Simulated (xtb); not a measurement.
**doublet C2H6ClNSi−, run twice**

Aim: energy and one-electron properties of doublet C2H6ClNSi− at GFN2-xTB (GBSA dmso).

The calculation is run with xtb 6.7.1.

**1. Starting point**

The species is C2H6ClNSi− (11 atoms), meant as a doublet with charge -1. SMILES of the parent species: `C=CN[SiH2]Cl`. The coordinates come from a PBE0-D4/def2-TZVP relaxation. This is one conformer, not always the lowest. That shape belongs to the parent species and isn't relaxed for this state.

Bond lengths: C1–C2 1.330 Å, C2–N3 1.387 Å, N3–Si4 1.712 Å, Si4–Cl5 2.062 Å, C1–H6 1.080 Å, C1–H7 1.085 Å, C2–H8 1.087 Å, N3–H9 1.010 Å, Si4–H10 1.477 Å, Si4–H11 1.478 Å. Some angles: C1–C2–N3 126.2°, C2–N3–Si4 125.4°, N3–Si4–Cl5 114.0°, C1–C2–H8 120.0°, N3–C2–H8 113.8°, C2–C1–H6 120.2°, C2–C1–H7 122.0°, C2–N3–H9 114.3°, Si4–N3–H9 119.0°, N3–Si4–H10 107.6°.

**2. The input as first written**

Contents of struc.xyz:

```xyz
11

C      0.28190     2.05040     0.64470
C     -0.16460     0.95350     0.03960
N      0.49420    -0.26470    -0.03890
Si    -0.19600    -1.73280    -0.58460
Cl    -1.34280    -2.69680     0.83270
H     -0.30470     2.95760     0.62670
H      1.23290     2.07340     1.16580
H     -1.12490     0.96580    -0.46970
H      1.37910    -0.29060     0.44690
H      0.91190    -2.64630    -0.93140
H     -1.10150    -1.42630    -1.71130
```

Started as:

```console
$ xtb struc.xyz --iterations 2 --gbsa dmso --lmo --chrg -1 --uhf 1 > out.txt
```

Output:

```text
* xtb version 6.7.1
   ID    Z sym.   atoms
    1    6 C      1, 2
    2    7 N      3
    3   14 Si     4
    4   17 Cl     5
    5    1 H      6-11

           -------------------------------------------------
          |                Calculation Setup                |
           -------------------------------------------------

          program call               : xtb struc.xyz --iterations 2 --gbsa dmso --lmo --chrg -1 --uhf 1
          coordinate file            : struc.xyz
          omp threads                :                     1

           -------------------------------------------------
          |                 G F N 2 - x T B                 |
           -------------------------------------------------

[... 2 lines left out ...]
        zeta-weighting                 0.500000
[... 53 lines left out ...]
          :  -> wf. convergence          0.1000000E-03 e    :
[... 29 lines left out ...]
 dipole moment from electron density (au)
[... 5 lines left out ...]
iteration    100  convergence  0.17318422D-02
[... 1 line left out ...]
iteration    200  convergence  0.72955590D-03
[... 1 line left out ...]
iteration    300  convergence  0.25811209D-03
[... 1 line left out ...]
iteration    400  convergence  0.89466895D-04
[... 1 line left out ...]
iteration    500  convergence  0.31027697D-04
[... 1 line left out ...]
iteration    600  convergence  0.10193141D-04
[... 1 line left out ...]
iteration    700  convergence  0.36661242D-05
[... 1 line left out ...]
iteration    800  convergence  0.12470391D-05
[... 1 line left out ...]
 converged in    816 iterations, threshold :   0.97655729D-06
 lmo centers(Z=2) and atoms on file <lmocent.coord>
 LMO Fii/eV  ncent    charge center   contributions...
    1 LP    -15.89   1.03  -4.10553  -6.56917   0.68648    5  Cl:  0.99
    2 LP    -15.64   1.05  -0.87905  -6.09616   2.85230    5  Cl:  0.98
    3 LP    -15.47   1.05  -3.44628  -3.20310   2.54023    5  Cl:  0.98
[... 12 lines of this table left out ...]
   16 LP     -4.83   1.15   0.56080  -2.83733  -1.66702    4  Si:  0.93
 starting deloc pi regularization ...
 thr    2.2000000000000002      # pi deloc LMO           2
 files:
 coordprot.0/xtbscreen.xyz/xtblmoinfo/lmocent.coord
 with protonation site input, xtbdock and
 LMO center info written

 SCC (total)                   0 d,  0 h,  0 min,  0.010 sec
 SCC setup                      ...        0 min,  0.000 sec (  2.670%)
 Dispersion                     ...        0 min,  0.000 sec (  0.511%)
 classical contributions        ...        0 min,  0.000 sec (  0.158%)
 integral evaluation            ...        0 min,  0.001 sec ( 11.145%)
 iterations                     ...        0 min,  0.001 sec (  8.845%)
 molecular gradient             ...        0 min,  0.002 sec ( 21.053%)
 printout                       ...        0 min,  0.006 sec ( 55.511%)

########################################################################
[ERROR] Program stopped due to fatal error
-3- Single point calculation terminated
-2- xtb_calculator_singlepoint: Electronic structure method terminated
-1- scf: Self consistent charge iterator did not converge
########################################################################
```

Standard error:

```text
ERROR STOP
Error termination. Backtrace:
abnormal termination of xtb
```

Wall time 0.086 s (1 thread of Intel Xeon Platinum 8488C (Sapphire Rapids), shared host).

**3. What went wrong**

The run stopped without converging.

The telling line is `1- scf: Self consistent charge iterator did not converge`. The fault: the iteration cap is too low for convergence. To mend it: SCF iteration cap at its default in place of 2.

**4. Try two**

Contents of .CHRG:

```
-1
```

Contents of .UHF:

```
1
```

struc.xyz: that of step 2 with these lines changed.

```diff
@@ -1,3 +1,3 @@
 11
-
+C2H6ClNSi
 C      0.28190     2.05040     0.64470
```

Started as:

```console
$ xtb struc.xyz --gfn 2 --gbsa dmso --lmo | tee out.txt
```

Output:

```text
* xtb version 6.7.1
[...]
      * Solvation model:               GBSA
        Solvent                        dmso
[...]
        Solvent mass                       7.8130E+01 g/mol
[...]
          :  # basis functions                  38          :
[...]
          :  # electrons                        31          :
[...]
          :  Hamiltonian                  GFN2-xTB          :
[...]
          :  net charge                         -1          :
          :  unpaired electrons                  1          :
[...]
   *** convergence criteria satisfied after 17 iterations ***
[...]
         ::                     SUMMARY                     ::
         :::::::::::::::::::::::::::::::::::::::::::::::::::::
         :: total energy             -16.770684647224 Eh    ::
         :: total w/o Gsasa/hb       -16.761064159952 Eh    ::
         :: gradient norm              0.087806836330 Eh/a0 ::
         :: HOMO-LUMO gap              0.725020679029 eV    ::
         ::.................................................::
         :: SCC energy               -16.948173574010 Eh    ::
         :: -> isotropic ES            0.126919595305 Eh    ::
         :: -> anisotropic ES          0.006258536457 Eh    ::
         :: -> anisotropic XC         -0.004348275105 Eh    ::
         :: -> dispersion             -0.008899421425 Eh    ::
         :: -> Gsolv                  -0.081142473668 Eh    ::
         ::    -> Gelec               -0.071521986396 Eh    ::
         ::    -> Gsasa               -0.010547892060 Eh    ::
         ::    -> Ghb                 -0.004234333357 Eh    ::
         ::    -> Gshift               0.005161738145 Eh    ::
[...]
        16        1.0000           -0.1462156              -3.9787 (HOMO)
        17        0.0000           -0.1195716              -3.2537 (LUMO)
[...]
     #   Z          covCN         q      C6AA      α(0)
     1   6 C        2.836    -0.184    32.811     9.387
     2   6 C        2.859    -0.009    28.235     8.709
     3   7 N        2.595    -0.345    28.894     7.983
     4  14 Si       3.496     0.413   102.975    19.646
     5  17 Cl       0.802    -0.453   113.938    16.329
     6   1 H        0.926    -0.052     4.135     3.180
     7   1 H        0.925    -0.052     4.151     3.186
     8   1 H        0.925    -0.067     4.536     3.331
     9   1 H        0.861     0.137     1.492     1.913
    10   1 H        0.914    -0.202    11.004     5.189
    11   1 H        0.914    -0.186     9.813     4.900
[...]
     #   Z sym  total        # sym  WBO       # sym  WBO       # sym  WBO
 ---------------------------------------------------------------------------
     1   6 C    3.704 --     2 C    1.351     6 H    0.977     7 H    0.975
                             4 Si   0.227     3 N    0.148
     2   6 C    3.875 --     1 C    1.351     3 N    1.273     8 H    0.970
                             4 Si   0.243
     3   7 N    3.373 --     2 C    1.273     9 H    0.970     4 Si   0.866
                             1 C    0.148
     4  14 Si   3.756 --     3 N    0.866    10 H    0.839    11 H    0.823
                             5 Cl   0.766     2 C    0.243     1 C    0.227
     5  17 Cl   0.921 --     4 Si   0.766
     6   1 H    0.997 --     1 C    0.977
     7   1 H    0.997 --     1 C    0.975
     8   1 H    0.995 --     2 C    0.970
     9   1 H    0.982 --     3 N    0.970
[...]
molecular dipole:
                 x           y           z       tot (Debye)
 q only:        1.025       1.220      -0.413
   full:        1.010       1.620      -0.454       4.988
molecular quadrupole (traceless):
[...]
          | TOTAL ENERGY              -16.770684647224 Eh   |
          | GRADIENT NORM               0.087806836330 Eh/α |
          | HOMO-LUMO GAP               0.725020679029 eV   |
           -------------------------------------------------
[...]
```

Standard error:

```text
normal termination of xtb
```

It also wrote xtblmoinfo:

```text
11
 6        0.5327137945        3.8746944459        1.2183064325 -0.1839721299E+00
 6       -0.3110489201        1.8018538598        0.0748331545 -0.8888337286E-02
 7        0.9339026508       -0.5002105052       -0.0735103462 -0.3449775084E+00
14       -0.3703863204       -3.2745174287       -1.1047338925  0.4134902684E+00
17       -2.5375242401       -5.0962134129        1.5735749440 -0.4530545355E+00
 1       -0.5757995502        5.5890539862        1.1842913623 -0.5178171192E-01
 1        2.3298433390        3.9181581468        2.2030427161 -0.5241878007E-01
 1       -2.1257529176        1.8250974912       -0.8876043607 -0.6711308117E-01
 1        2.6061212985       -0.5491544118        0.8445186051  0.1370971215E+00
 1        1.7232412530       -5.0007822436       -1.7600909125 -0.2024232397E+00
 1       -2.0815333263       -2.6953163715       -3.2338883171 -0.1859580659E+00
   16    1.96283502   -0.11517144   -0.14621558  -16.94817962
 2       -2.7538144588       -5.7567534447        1.3385597467
 2       -3.1142952442       -4.6772871017        1.7237489223
 2       -2.0775294304       -5.1555094719        2.1402347088
 1       -2.0305292606       -4.6380777359        0.8038573265
 1        1.9527717829       -0.5250126719        0.4661689103
 1       -1.7407232523       -2.8423392773       -2.7729063034
 1        1.2739844322       -4.6422929764       -1.6254743338
 1       -1.5658698082        1.8228133917       -0.5774675012
 1       -0.2292608023        5.0502395630        1.2050893307
 1        1.7713829279        3.9080247879        1.8879882097
 3        0.5862538815        0.4940389097       -0.4063890576
 3        0.2402852029        0.1326727569        0.3500248790
 3       -0.0242070258        2.8244140148        1.1994571686
 3        0.4391759336        3.1434569359        0.3003726006
 3        0.6908477545       -1.2914174795       -1.0056946278
 3        0.1564689130       -1.9090015888       -0.0981137976
  0.207589  0.172629  0.006145  0.547302  0.057949  0.000249  0.000144 -0.000003  0.000355  0.000458
  0.007184
  0.075528  0.112229  0.055196  0.690916  0.042358  0.001659  0.000343  0.000299  0.004884  0.009056
  0.007531
```

Run time: 0.057 s. Hardware: 1 thread of Intel Xeon Platinum 8488C (Sapphire Rapids), shared host.

Atomic charges (e):

| atom | Mulliken |
| --- | --- |
| C1 | -0.184 |
| C2 | -0.009 |
| N3 | -0.345 |
| Si4 | +0.413 |
| Cl5 | -0.453 |
| H6 | -0.052 |
| H7 | -0.052 |
| H8 | -0.067 |
| H9 | +0.137 |
| H10 | -0.202 |
| H11 | -0.186 |

**5. Results**

Level: GFN2-xTB (GBSA dmso).

```
                      quantity          value
                  total energy   -16.77068 Eh
   HOMO energy (partly filled)       -3.98 eV
                   LUMO energy       -3.25 eV
             dispersion energy  -23.37 kJ/mol
    solvent term in the energy  -213.0 kJ/mol
mean polarisability (D4 model)     83.8 bohr³
```
